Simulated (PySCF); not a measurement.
**CH8BrNSi2: core binding energies at several levels of theory**

How much do the core binding energies of CH8BrNSi2 (`C[Si@@H](N)[SiH2]Br`) depend on the level of theory, and what does each level cost?

Programs: PySCF 2.14.0, with density-fitted response routines of our own. Each step states its level of theory. These are calculated values for one molecule in the gas phase, unless marked as measured. Atoms are numbered from 0 throughout.

### 1 The starting structure

13 atoms, charge 0, multiplicity 1; geometry from: GFN2-xTB. The atoms were then displaced at random by about 0.01 Å, so the start is not that level's minimum.

Bonds of the start (Å): C0–Si1 1.86, Si1–N2 1.72, Si1–Si3 2.34, Si3–Br4 2.22, C0–H5 1.10, C0–H6 1.08, C0–H7 1.11, Si1–H8 1.49, N2–H9 0.99, N2–H10 1.02, Si3–H11 1.44, Si3–H12 1.47.

### 2 Relaxing the molecule at PBE0-D3(BJ)/def2-SVP

Job settings and geometry (Å):

```
{"job": {"xc": "PBE0", "basis": "def2-SVP", "d3": "d3bj", "grid": 1, "shake": 0.01, "kind": "geom"}, "charge": 0, "multiplicity": 1}
C     -1.704020     0.478510    -0.610070
Si    -0.343810    -0.386890     0.317910
N      0.271760    -1.576210    -0.761200
Si     1.475110     1.031810     0.716360
Br     3.125010    -0.203770     1.527390
H     -1.378690     0.927830    -1.555260
H     -2.526360    -0.181140    -0.842850
H     -2.123920     1.319770    -0.027830
H     -0.903690    -0.906610     1.601540
H     -0.338300    -2.173340    -1.257350
H      1.109120    -2.094220    -0.486250
H      2.102830     1.704920    -0.393570
H      1.240780     2.042460     1.760860
```

The run is started by

```sh
> OMP_NUM_THREADS=1 python probes_run.py task.json out
```

One launch serves the whole session: the jobs run in the order shown.

The program printed:

```text
step   0  E = -3249.67531424  max force = 0.029584
step   1  E = -3249.68058167  max force = 0.008077
step   2  E = -3249.68110952  max force = 0.003876
step   3  E = -3249.68120203  max force = 0.000986
step   4  E = -3249.68122499  max force = 0.000485
step   5  E = -3249.68124850  max force = 0.000403
step   6  E = -3249.68125854  max force = 0.000403
optimisation converged
```

It took 57 s on 1 thread of Arm Neoverse V2, shared host; peak memory 0.54 GiB.

Along the way:

```tsv
step	energy from step 0 (eV)	largest force component (eV/Å)
0	0.0000	1.5213
1	-0.1433	0.4153
2	-0.1577	0.1993
3	-0.1602	0.0507
4	-0.1608	0.0249
5	-0.1615	0.0207
6	-0.1618	0.0207
```

Distances of close pairs at the start and the end, largest changes first:

```tsv
bond	before (Å)	after (Å)	change (Å)
Si3–H11	1.442	1.494	+0.052
Si3–Br4	2.215	2.254	+0.039
N2–H9	0.987	1.015	+0.028
C0–H6	1.080	1.102	+0.022
Si3–H12	1.472	1.494	+0.022
Si1–N2	1.720	1.736	+0.016
C0–Si1	1.860	1.876	+0.015
Si1–H8	1.494	1.505	+0.011
```

The end geometry stands in the next job.

```tsv
at the end point	value
point group (found at 0.08 Å tolerance)	C1
rotational constants (GHz, main isotopes)	4.150, 0.840, 0.737
dipole moment (D)	2.36
```

### 3 Core holes by ΔSCF: SCAN, X2C

Job settings and geometry (Å):

```
{"job": {"kind": "xps"}, "charge": 0, "multiplicity": 1}
C     -0.678190     0.964156     0.573849
Si     0.646414    -0.011318     1.474869
N      1.324243    -1.202171     0.409122
Si     2.499670     1.298575     2.064511
Br     4.058423    -0.180878     2.742927
H     -0.272561     1.410797    -0.346143
H     -1.519302     0.308339     0.296332
H     -1.080076     1.766705     1.211149
H      0.063934    -0.527092     2.763378
H      0.712223    -1.874962    -0.042428
H      2.188319    -1.651421     0.698575
H      3.088176     2.063601     0.923834
H      2.270015     2.244430     3.198138
```

With the program's defaults for keys left out, this is: delta-SCF UKS SCAN, pcX-2 on the ionised atom, pcseg-1 elsewhere, spin-free X2C.

The program printed:

```text
ground state, core basis on atom 0 (C), 162 functions
  cycle   1  E = -3276.35691106  |g| = 6.02e-01
  cycle   2  E = -3276.23471234  |g| = 9.05e-01
  cycle   3  E = -3276.44153015  |g| = 9.37e-02
  cycle   4  E = -3276.44363969  |g| = 4.23e-02
  cycle   5  E = -3276.44406641  |g| = 1.01e-02
  cycle   6  E = -3276.44409034  |g| = 2.53e-03
  cycle   7  E = -3276.44408884  |g| = 6.76e-04
  cycle   8  E = -3276.44409264  |g| = 1.52e-04
  E(ground) = -3276.65868081 Eh
hole in C 1s of atom 0
  cycle   1  E = -3265.20568020  |g| = 1.50e+00
  cycle   2  E = -3264.34724093  |g| = 1.87e+00
  cycle   3  E = -3265.71218738  |g| = 3.47e-01
  cycle   4  E = -3265.75649429  |g| = 1.82e-01
  cycle   5  E = -3265.77425759  |g| = 6.85e-02
  cycle   6  E = -3265.77645777  |g| = 1.84e-02
  cycle   7  E = -3265.77662725  |g| = 6.92e-03
  cycle   8  E = -3265.77665553  |g| = 3.38e-03
  cycle   9  E = -3265.77666515  |g| = 1.12e-03
  cycle  10  E = -3265.77666468  |g| = 2.53e-04
  E(ion) = -3265.99001293 Eh   <S^2> = 0.7674   hole on atom = 1.000   binding energy = 290.309 eV
ground state, core basis on atom 1 (Si), 173 functions
  cycle   1  E = -3276.54254926  |g| = 2.88e-01
  cycle   2  E = -3276.54258220  |g| = 4.14e-02
  cycle   3  E = -3276.54251149  |g| = 3.58e-02
  cycle   4  E = -3276.54277863  |g| = 7.50e-03
  cycle   5  E = -3276.54279671  |g| = 8.56e-04
  cycle   6  E = -3276.54279586  |g| = 1.10e-04
  E(ground) = -3276.71567376 Eh
hole in Si 1s of atom 1
  cycle   1  E = -3207.61222154  |g| = 4.35e+00
  cycle   2  E = -3207.33565056  |g| = 2.30e+00
  cycle   3  E = -3208.05185675  |g| = 9.45e-01
  cycle   4  E = -3208.62578422  |g| = 3.08e-01
  cycle   5  E = -3208.67226780  |g| = 1.34e-01
  cycle   6  E = -3208.68090784  |g| = 4.79e-02
  cycle   7  E = -3208.68189336  |g| = 1.43e-02
  cycle   8  E = -3208.68201177  |g| = 5.11e-03
  cycle   9  E = -3208.68202676  |g| = 9.62e-04
  cycle  10  E = -3208.68202879  |g| = 2.65e-04
  E(ion) = -3208.86256554 Eh   <S^2> = 0.7522   hole on atom = 1.000   binding energy = 1846.377 eV
hole in Si 2p of atom 1
  cycle   1  E = -3272.27222523  |g| = 1.24e+00
  cycle   2  E = -3271.94658958  |g| = 1.26e+00
  cycle   3  E = -3272.53780511  |g| = 3.24e-01
  cycle   4  E = -3272.60068674  |g| = 1.17e-01
  cycle   5  E = -3272.60592208  |g| = 6.53e-02
  cycle   6  E = -3272.60822677  |g| = 9.56e-03
  cycle   7  E = -3272.60825420  |g| = 5.76e-03
  cycle   8  E = -3272.60827427  |g| = 8.15e-04
  cycle   9  E = -3272.60827662  |g| = 2.43e-04
  E(ion) = -3272.79225129 Eh   <S^2> = 0.7525   hole on atom = 1.002   binding energy = 106.762 eV
  2p3/2 = 106.538 eV   2p1/2 = 107.161 eV
ground state, core basis on atom 2 (N), 162 functions
  cycle   1  E = -3276.45843585  |g| = 7.58e-02
  cycle   2  E = -3276.45840930  |g| = 2.67e-02
  cycle   3  E = -3276.45840807  |g| = 2.79e-02
  cycle   4  E = -3276.45858685  |g| = 5.22e-03
  cycle   5  E = -3276.45859291  |g| = 5.52e-04
  cycle   6  E = -3276.45859603  |g| = 1.51e-04
  E(ground) = -3276.67142599 Eh
hole in N 1s of atom 2
  cycle   1  E = -3260.88775369  |g| = 1.86e+00
  cycle   2  E = -3259.24072168  |g| = 2.37e+00
  cycle   3  E = -3261.44305917  |g| = 4.99e-01
  cycle   4  E = -3261.55942182  |g| = 2.21e-01
  cycle   5  E = -3261.58782945  |g| = 8.38e-02
  cycle   6  E = -3261.59204025  |g| = 2.32e-02
  cycle   7  E = -3261.59243356  |g| = 6.14e-03
  cycle   8  E = -3261.59246079  |g| = 1.89e-03
  cycle   9  E = -3261.59246269  |g| = 1.03e-03
  cycle  10  E = -3261.59246351  |g| = 3.56e-04
  E(ion) = -3261.80357944 Eh   <S^2> = 0.7645   hole on atom = 1.000   binding energy = 404.575 eV
ground state, core basis on atom 3 (Si), 173 functions
  cycle   1  E = -3276.53710544  |g| = 2.87e-01
  cycle   2  E = -3276.53716633  |g| = 3.46e-02
  cycle   3  E = -3276.53710800  |g| = 2.87e-02
  cycle   4  E = -3276.53725289  |g| = 8.45e-03
  cycle   5  E = -3276.53727410  |g| = 1.01e-03
  cycle   6  E = -3276.53727359  |g| = 2.20e-04
  E(ground) = -3276.71054466 Eh
hole in Si 1s of atom 3
  cycle   1  E = -3207.58551944  |g| = 4.35e+00
  cycle   2  E = -3206.01825946  |g| = 2.56e+00
  cycle   3  E = -3203.97446318  |g| = 2.25e+00
  cycle   4  E = -3208.59854004  |g| = 3.18e-01
  cycle   5  E = -3208.62524637  |g| = 2.43e-01
  cycle   6  E = -3208.65695017  |g| = 7.26e-02
  cycle   7  E = -3208.66012168  |g| = 2.31e-02
  cycle   8  E = -3208.66040214  |g| = 1.03e-02
  cycle   9  E = -3208.66046984  |g| = 2.17e-03
  cycle  10  E = -3208.66047089  |g| = 1.01e-03
  cycle  11  E = -3208.66047229  |g| = 2.37e-04
  E(ion) = -3208.83903051 Eh   <S^2> = 0.7527   hole on atom = 1.000   binding energy = 1846.878 eV
hole in Si 2p of atom 3
  cycle   1  E = -3272.24406531  |g| = 1.24e+00
  cycle   2  E = -3270.59532946  |g| = 1.72e+00
  cycle   3  E = -3272.21131089  |g| = 8.14e-01
  cycle   4  E = -3272.56575739  |g| = 1.38e-01
  cycle   5  E = -3272.57663062  |g| = 1.04e-01
  cycle   6  E = -3272.58209063  |g| = 3.01e-02
  cycle   7  E = -3272.58263025  |g| = 8.13e-03
  cycle   8  E = -3272.58266759  |g| = 2.21e-03
  cycle   9  E = -3272.58266907  |g| = 8.65e-04
  cycle  10  E = -3272.58267116  |g| = 3.13e-04
  E(ion) = -3272.76478103 Eh   <S^2> = 0.7526   hole on atom = 1.002   binding energy = 107.370 eV
  2p3/2 = 107.093 eV   2p1/2 = 107.721 eV
```

Wall time 39 s (1 thread of Arm Neoverse V2, shared host); peak memory 0.64 GiB.

Binding energies by hole, beside the orbital energy of the ground state; the difference holds orbital relaxation and, for a density functional, its self-interaction error:

```tsv
hole	stands for	environment	ΔSCF (eV; 2p as the shell's mean)	−ε (eV)	⟨S²⟩
C1s on C0	C0	methyl carbon bonded to Si	290.31	273.5	0.767
Si1s on Si1	Si1	silicon bonded to C, N, Si, H	1846.38	1793.5	0.752
Si2p on Si1	Si1	silicon bonded to C, N, Si, H	106.75	96.3	0.752
N1s on N2	N2	nitrogen bonded to Si, 2 H	404.57	385.6	0.764
Si1s on Si3	Si3	silicon bonded to Br, Si, 2 H	1846.88	1794.1	0.753
Si2p on Si3	Si3	silicon bonded to Br, Si, 2 H	107.30	96.8	0.753
```

With the spin-orbit splitting: Si1 2p3/2 106.54, 2p1/2 107.16 eV; Si3 2p3/2 107.09, 2p1/2 107.72 eV. The table gives each 2p level as the mean over the whole 2p shell (two parts 2p3/2, one part 2p1/2), which differs a little from the single hole in the log.

### 4 Core holes by ΔSCF: B3LYP, X2C

Same as in step 3 but for these lines:

```diff
@@ -1,2 +1,2 @@
-{"job": {"kind": "xps"}, "charge": 0, "multiplicity": 1}
+{"job": {"kind": "xps", "xc": "B3LYP"}, "charge": 0, "multiplicity": 1}
 C     -0.678190     0.964156     0.573849
```

Method: delta-SCF UKS B3LYP, pcX-2 on the ionised atom, pcseg-1 elsewhere, spin-free X2C.

The program printed:

```text
ground state, core basis on atom 0 (C), 162 functions
  cycle   1  E = -3276.52279651  |g| = 5.46e-01
  cycle   2  E = -3276.45530216  |g| = 7.53e-01
  cycle   3  E = -3276.59444085  |g| = 7.24e-02
  cycle   4  E = -3276.59552107  |g| = 3.28e-02
  cycle   5  E = -3276.59577166  |g| = 5.64e-03
  cycle   6  E = -3276.59578228  |g| = 1.15e-03
  cycle   7  E = -3276.59578077  |g| = 2.28e-04
  E(ground) = -3276.59913901 Eh
hole in C 1s of atom 0
  cycle   1  E = -3265.36146720  |g| = 1.51e+00
  cycle   2  E = -3264.90612713  |g| = 1.68e+00
  cycle   3  E = -3265.89768097  |g| = 2.53e-01
  cycle   4  E = -3265.92175496  |g| = 8.13e-02
  cycle   5  E = -3265.92447433  |g| = 3.22e-02
  cycle   6  E = -3265.92492952  |g| = 5.37e-03
  cycle   7  E = -3265.92494704  |g| = 1.80e-03
  cycle   8  E = -3265.92495134  |g| = 8.59e-04
  cycle   9  E = -3265.92495097  |g| = 3.78e-04
  E(ion) = -3265.92829103 Eh   <S^2> = 0.7597   hole on atom = 1.000   binding energy = 290.369 eV
ground state, core basis on atom 1 (Si), 173 functions
  cycle   1  E = -3276.66645565  |g| = 1.65e-01
  cycle   2  E = -3276.66655423  |g| = 3.76e-02
  cycle   3  E = -3276.66662278  |g| = 2.12e-02
  cycle   4  E = -3276.66669615  |g| = 3.84e-03
  cycle   5  E = -3276.66670034  |g| = 9.17e-04
  cycle   6  E = -3276.66670115  |g| = 9.13e-05
  E(ground) = -3276.67017108 Eh
hole in Si 1s of atom 1
  cycle   1  E = -3207.77423100  |g| = 4.39e+00
  cycle   2  E = -3207.93687036  |g| = 2.10e+00
  cycle   3  E = -3208.55448674  |g| = 7.25e-01
  cycle   4  E = -3208.82317598  |g| = 2.70e-01
  cycle   5  E = -3208.85838755  |g| = 1.03e-01
  cycle   6  E = -3208.86340429  |g| = 1.71e-02
  cycle   7  E = -3208.86350954  |g| = 7.18e-03
  cycle   8  E = -3208.86354310  |g| = 9.23e-04
  cycle   9  E = -3208.86354261  |g| = 2.00e-04
  E(ion) = -3208.86702056 Eh   <S^2> = 0.7518   hole on atom = 1.000   binding energy = 1845.018 eV
hole in Si 2p of atom 1
  cycle   1  E = -3272.40386243  |g| = 1.23e+00
  cycle   2  E = -3272.28974227  |g| = 1.11e+00
  cycle   3  E = -3272.71170337  |g| = 2.32e-01
  cycle   4  E = -3272.74053217  |g| = 9.22e-02
  cycle   5  E = -3272.74393360  |g| = 4.18e-02
  cycle   6  E = -3272.74480680  |g| = 5.76e-03
  cycle   7  E = -3272.74482615  |g| = 1.30e-03
  cycle   8  E = -3272.74482639  |g| = 3.62e-04
  E(ion) = -3272.74828971 Eh   <S^2> = 0.7528   hole on atom = 1.002   binding energy = 106.720 eV
  2p3/2 = 106.491 eV   2p1/2 = 107.110 eV
ground state, core basis on atom 2 (N), 162 functions
  cycle   1  E = -3276.60909879  |g| = 5.44e-02
  cycle   2  E = -3276.60905632  |g| = 2.40e-02
  cycle   3  E = -3276.60907688  |g| = 2.32e-02
  cycle   4  E = -3276.60919245  |g| = 2.78e-03
  cycle   5  E = -3276.60919431  |g| = 2.13e-04
  E(ground) = -3276.61255415 Eh
hole in N 1s of atom 2
  cycle   1  E = -3261.04812091  |g| = 1.87e+00
  cycle   2  E = -3260.51351756  |g| = 2.01e+00
  cycle   3  E = -3261.71036382  |g| = 3.01e-01
  cycle   4  E = -3261.74109411  |g| = 8.30e-02
  cycle   5  E = -3261.74455895  |g| = 2.73e-02
  cycle   6  E = -3261.74497113  |g| = 5.30e-03
  cycle   7  E = -3261.74498987  |g| = 1.59e-03
  cycle   8  E = -3261.74499157  |g| = 5.21e-04
  cycle   9  E = -3261.74499175  |g| = 2.46e-04
  E(ion) = -3261.74830956 Eh   <S^2> = 0.7584   hole on atom = 1.000   binding energy = 404.477 eV
ground state, core basis on atom 3 (Si), 173 functions
  cycle   1  E = -3276.66105893  |g| = 1.63e-01
  cycle   2  E = -3276.66110604  |g| = 3.55e-02
  cycle   3  E = -3276.66110527  |g| = 2.66e-02
  cycle   4  E = -3276.66124125  |g| = 7.46e-03
  cycle   5  E = -3276.66125362  |g| = 1.07e-03
  cycle   6  E = -3276.66125376  |g| = 1.32e-04
  E(ground) = -3276.66468680 Eh
hole in Si 1s of atom 3
  cycle   1  E = -3207.74824172  |g| = 4.39e+00
  cycle   2  E = -3207.06628243  |g| = 2.41e+00
  cycle   3  E = -3207.84575191  |g| = 1.24e+00
  cycle   4  E = -3208.79111285  |g| = 3.11e-01
  cycle   5  E = -3208.83276662  |g| = 1.34e-01
  cycle   6  E = -3208.84177980  |g| = 3.34e-02
  cycle   7  E = -3208.84227570  |g| = 1.37e-02
  cycle   8  E = -3208.84238155  |g| = 2.90e-03
  cycle   9  E = -3208.84238653  |g| = 7.85e-04
  cycle  10  E = -3208.84238822  |g| = 2.79e-04
  E(ion) = -3208.84582838 Eh   <S^2> = 0.7520   hole on atom = 1.000   binding energy = 1845.445 eV
hole in Si 2p of atom 3
  cycle   1  E = -3272.37655730  |g| = 1.23e+00
  cycle   2  E = -3272.07732074  |g| = 1.23e+00
  cycle   3  E = -3272.64126751  |g| = 3.34e-01
  cycle   4  E = -3272.71316639  |g| = 1.03e-01
  cycle   5  E = -3272.71835209  |g| = 4.12e-02
  cycle   6  E = -3272.71917796  |g| = 1.06e-02
  cycle   7  E = -3272.71923611  |g| = 1.42e-03
  cycle   8  E = -3272.71923699  |g| = 5.59e-04
  cycle   9  E = -3272.71923759  |g| = 1.86e-04
  E(ion) = -3272.72270247 Eh   <S^2> = 0.7534   hole on atom = 1.002   binding energy = 107.267 eV
  2p3/2 = 106.985 eV   2p1/2 = 107.610 eV
```

It took 62 s on 1 thread of Arm Neoverse V2, shared host; peak memory 0.78 GiB.

Binding energies by hole, beside the orbital energy of the ground state; the difference holds orbital relaxation and, for a density functional, its self-interaction error:

```tsv
hole	stands for	environment	ΔSCF (eV; 2p as the shell's mean)	−ε (eV)	⟨S²⟩
C1s on C0	C0	methyl carbon bonded to Si	290.37	276.8	0.760
Si1s on Si1	Si1	silicon bonded to C, N, Si, H	1845.02	1803.0	0.752
Si2p on Si1	Si1	silicon bonded to C, N, Si, H	106.70	98.9	0.753
N1s on N2	N2	nitrogen bonded to Si, 2 H	404.48	389.3	0.758
Si1s on Si3	Si3	silicon bonded to Br, Si, 2 H	1845.45	1803.6	0.752
Si2p on Si3	Si3	silicon bonded to Br, Si, 2 H	107.19	99.4	0.753
```

With the spin-orbit splitting: Si1 2p3/2 106.49, 2p1/2 107.11 eV; Si3 2p3/2 106.99, 2p1/2 107.61 eV. The table gives each 2p level as the mean over the whole 2p shell (two parts 2p3/2, one part 2p1/2), which differs a little from the single hole in the log.

### 5 X-ray photoelectron lines: PBE0, X2C

Same as in step 4 but for these lines:

```diff
@@ -1,2 +1,2 @@
-{"job": {"kind": "xps", "xc": "B3LYP"}, "charge": 0, "multiplicity": 1}
+{"job": {"kind": "xps", "xc": "PBE0"}, "charge": 0, "multiplicity": 1}
 C     -0.678190     0.964156     0.573849
```

Method: delta-SCF UKS PBE0, pcX-2 on the ionised atom, pcseg-1 elsewhere, spin-free X2C.

The program printed:

```text
ground state, core basis on atom 0 (C), 162 functions
  cycle   1  E = -3275.79973227  |g| = 4.76e-01
  cycle   2  E = -3275.76737273  |g| = 5.98e-01
  cycle   3  E = -3275.85537083  |g| = 5.61e-02
  cycle   4  E = -3275.85600459  |g| = 2.58e-02
  cycle   5  E = -3275.85616432  |g| = 4.32e-03
  cycle   6  E = -3275.85616461  |g| = 8.61e-04
  cycle   7  E = -3275.85616681  |g| = 1.59e-04
  E(ground) = -3275.85881527 Eh
hole in C 1s of atom 0
  cycle   1  E = -3264.64119005  |g| = 1.51e+00
  cycle   2  E = -3264.32280542  |g| = 1.56e+00
  cycle   3  E = -3265.18028788  |g| = 2.38e-01
  cycle   4  E = -3265.20243283  |g| = 6.65e-02
  cycle   5  E = -3265.20423690  |g| = 2.65e-02
  cycle   6  E = -3265.20454973  |g| = 4.40e-03
  cycle   7  E = -3265.20456650  |g| = 1.68e-03
  cycle   8  E = -3265.20456725  |g| = 7.05e-04
  cycle   9  E = -3265.20456885  |g| = 3.63e-04
  E(ion) = -3265.20720576 Eh   <S^2> = 0.7628   hole on atom = 1.000   binding energy = 289.845 eV
ground state, core basis on atom 1 (Si), 173 functions
  cycle   1  E = -3275.92666415  |g| = 2.09e-01
  cycle   2  E = -3275.92673833  |g| = 2.93e-02
  cycle   3  E = -3275.92675719  |g| = 2.15e-02
  cycle   4  E = -3275.92684885  |g| = 3.80e-03
  cycle   5  E = -3275.92685273  |g| = 6.70e-04
  cycle   6  E = -3275.92685165  |g| = 1.03e-04
  E(ground) = -3275.92957890 Eh
hole in Si 1s of atom 1
  cycle   1  E = -3207.06452572  |g| = 4.39e+00
  cycle   2  E = -3207.37933362  |g| = 1.96e+00
  cycle   3  E = -3207.92210012  |g| = 6.34e-01
  cycle   4  E = -3208.12504436  |g| = 2.26e-01
  cycle   5  E = -3208.15008967  |g| = 7.85e-02
  cycle   6  E = -3208.15301857  |g| = 1.22e-02
  cycle   7  E = -3208.15307406  |g| = 4.86e-03
  cycle   8  E = -3208.15308817  |g| = 6.77e-04
  cycle   9  E = -3208.15308944  |g| = 1.74e-04
  E(ion) = -3208.15582455 Eh   <S^2> = 0.7519   hole on atom = 1.000   binding energy = 1844.218 eV
hole in Si 2p of atom 1
  cycle   1  E = -3271.67625094  |g| = 1.23e+00
  cycle   2  E = -3271.63501548  |g| = 1.02e+00
  cycle   3  E = -3271.98953311  |g| = 2.09e-01
  cycle   4  E = -3272.01296593  |g| = 7.66e-02
  cycle   5  E = -3272.01532911  |g| = 3.43e-02
  cycle   6  E = -3272.01591701  |g| = 4.25e-03
  cycle   7  E = -3272.01592521  |g| = 1.22e-03
  cycle   8  E = -3272.01592582  |g| = 3.52e-04
  E(ion) = -3272.01864681 Eh   <S^2> = 0.7534   hole on atom = 1.002   binding energy = 106.422 eV
  2p3/2 = 106.193 eV   2p1/2 = 106.810 eV
ground state, core basis on atom 2 (N), 162 functions
  cycle   1  E = -3275.86963520  |g| = 7.29e-02
  cycle   2  E = -3275.86961818  |g| = 1.92e-02
  cycle   3  E = -3275.86958244  |g| = 2.35e-02
  cycle   4  E = -3275.86969897  |g| = 1.52e-03
  cycle   5  E = -3275.86970030  |g| = 1.46e-04
  E(ground) = -3275.87234898 Eh
hole in N 1s of atom 2
  cycle   1  E = -3260.32388674  |g| = 1.87e+00
  cycle   2  E = -3259.97248601  |g| = 1.87e+00
  cycle   3  E = -3260.99566795  |g| = 2.73e-01
  cycle   4  E = -3261.02094263  |g| = 6.00e-02
  cycle   5  E = -3261.02263988  |g| = 2.04e-02
  cycle   6  E = -3261.02286195  |g| = 4.09e-03
  cycle   7  E = -3261.02287166  |g| = 1.48e-03
  cycle   8  E = -3261.02287482  |g| = 4.90e-04
  E(ion) = -3261.02547155 Eh   <S^2> = 0.7603   hole on atom = 1.000   binding energy = 404.004 eV
ground state, core basis on atom 3 (Si), 173 functions
  cycle   1  E = -3275.92139436  |g| = 2.08e-01
  cycle   2  E = -3275.92137920  |g| = 3.29e-02
  cycle   3  E = -3275.92127565  |g| = 3.63e-02
  cycle   4  E = -3275.92156167  |g| = 5.15e-03
  cycle   5  E = -3275.92156520  |g| = 7.31e-04
  cycle   6  E = -3275.92156548  |g| = 8.48e-05
  E(ground) = -3275.92427745 Eh
hole in Si 1s of atom 3
  cycle   1  E = -3207.03718964  |g| = 4.39e+00
  cycle   2  E = -3207.12558517  |g| = 2.06e+00
  cycle   3  E = -3207.70177876  |g| = 7.97e-01
  cycle   4  E = -3208.07332586  |g| = 2.98e-01
  cycle   5  E = -3208.12856042  |g| = 6.18e-02
  cycle   6  E = -3208.13023521  |g| = 2.54e-02
  cycle   7  E = -3208.13052259  |g| = 7.90e-03
  cycle   8  E = -3208.13055557  |g| = 1.19e-03
  cycle   9  E = -3208.13055799  |g| = 2.96e-04
  E(ion) = -3208.13326606 Eh   <S^2> = 0.7521   hole on atom = 1.000   binding energy = 1844.687 eV
hole in Si 2p of atom 3
  cycle   1  E = -3271.64772422  |g| = 1.22e+00
  cycle   2  E = -3271.49112823  |g| = 1.10e+00
  cycle   3  E = -3271.93074026  |g| = 2.87e-01
  cycle   4  E = -3271.98558622  |g| = 7.54e-02
  cycle   5  E = -3271.98886757  |g| = 2.40e-02
  cycle   6  E = -3271.98914432  |g| = 7.03e-03
  cycle   7  E = -3271.98916820  |g| = 1.12e-03
  cycle   8  E = -3271.98916883  |g| = 4.82e-04
  E(ion) = -3271.99189830 Eh   <S^2> = 0.7542   hole on atom = 1.002   binding energy = 107.005 eV
  2p3/2 = 106.727 eV   2p1/2 = 107.349 eV
```

Run time: 60 s. Hardware: 1 thread of Arm Neoverse V2, shared host; peak memory 0.79 GiB.

The holes in one table. −ε is the ground-state orbital energy:

```tsv
hole	stands for	environment	ΔSCF (eV; 2p as the shell's mean)	−ε (eV)	⟨S²⟩
C1s on C0	C0	methyl carbon bonded to Si	289.85	278.2	0.763
Si1s on Si1	Si1	silicon bonded to C, N, Si, H	1844.22	1806.8	0.752
Si2p on Si1	Si1	silicon bonded to C, N, Si, H	106.40	99.7	0.753
N1s on N2	N2	nitrogen bonded to Si, 2 H	404.00	391.1	0.760
Si1s on Si3	Si3	silicon bonded to Br, Si, 2 H	1844.69	1807.4	0.752
Si2p on Si3	Si3	silicon bonded to Br, Si, 2 H	106.93	100.2	0.754
```

With the spin-orbit splitting: Si1 2p3/2 106.19, 2p1/2 106.81 eV; Si3 2p3/2 106.73, 2p1/2 107.35 eV. The table gives each 2p level as the mean over the whole 2p shell (two parts 2p3/2, one part 2p1/2), which differs a little from the single hole in the log.

(Part 1 of 3 ends here.)
